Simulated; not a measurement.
C₂H₆GeO, SMILES C=[CH][GeH2][OH]: an atomisation energy, run with the Python package of the program (0.2.0).

`tae_c2h6geo.py`
```python
"""Energy to split C2H6GeO into its atoms."""

from collections import Counter

import dft as az
from ase import Atoms


def energy_of(molecule, charge=0, unpaired=0):
    calc = (
        molecule.calculation()
        .basis(gaussian="def2-SVPD")
        .functional("PBE")
    )
    if charge:
        calc = calc.charge(charge)
    if unpaired:
        calc = calc.spin("collinear", total=unpaired)
    return calc.run(threads=1, pin="off").report["free_energy_ev"]

atoms = Atoms(["C", "C", "Ge", "O", "H", "H", "H", "H", "H", "H"], positions=[
    (-1.1408, 1.1458, -0.3156),
    (-0.8912, -0.1095, -0.3517),
    (0.6026, -0.777, 0.5991),
    (2.1962, 0.0212, 0.0034),
    (-2.0487, 1.5513, -0.893),
    (-0.5821, 1.9083, 0.2342),
    (-1.4761, -0.795, -0.9142),
    (0.7799, -2.2939, 0.3997),
    (0.4696, -0.4523, 2.1644),
    (2.1738, -0.2501, -0.9232),
])
mol = az.Crystal.molecule_from_ase(atoms)

# unpaired electrons of the ground-state atoms
unpaired = {"C": 2, "Ge": 2, "O": 2, "H": 1}
counts = Counter(site.symbol for site in mol.cartesian_sites)
atom_energy = {s: energy_of(az.Crystal.molecule().atom(s, (0, 0, 0)), 0, unpaired[s]) for s in counts}
whole = energy_of(mol, 0, 0)
for s, e in atom_energy.items():
    print(f"{s:2s} x{counts[s]}  {e:14.5f} eV")
print(f"C2H6GeO: {whole:.5f} eV")
split = sum(counts[s] * e for s, e in atom_energy.items()) - whole
print(f"atomisation energy (no zero-point term): {96.485332 * split:.1f} kJ/mol, {split / sum(counts.values()):.3f} eV an atom")
```

What does it cost to take this molecule apart into atoms?

3639.1 kJ/mol from the electronic energies, without the zero-point term.

The output:

```console
$ python tae_c2h6geo.py
C  x2     -1027.28940 eV
Ge x1    -56500.13285 eV
O  x1     -2038.79174 eV
H  x6       -13.56840 eV
C2H6GeO: -60712.63023 eV
atomisation energy (no zero-point term): 3639.1 kJ/mol, 3.772 eV an atom
```

What to keep in mind:
- Total energies depend on the basis set; only differences at equal settings carry meaning.
- The geometry is a force-field or estimated start, not a minimum of this method, and the basis set is short of its limit. All parts are taken at fixed geometry, without zero-point energy.
- This functional overbinds, so such energies come out a few per cent too high (LDA far more).
- Finished in 5.4 s on 1 thread of Arm Neoverse V2, on a shared host, peak memory 0.25 GiB.
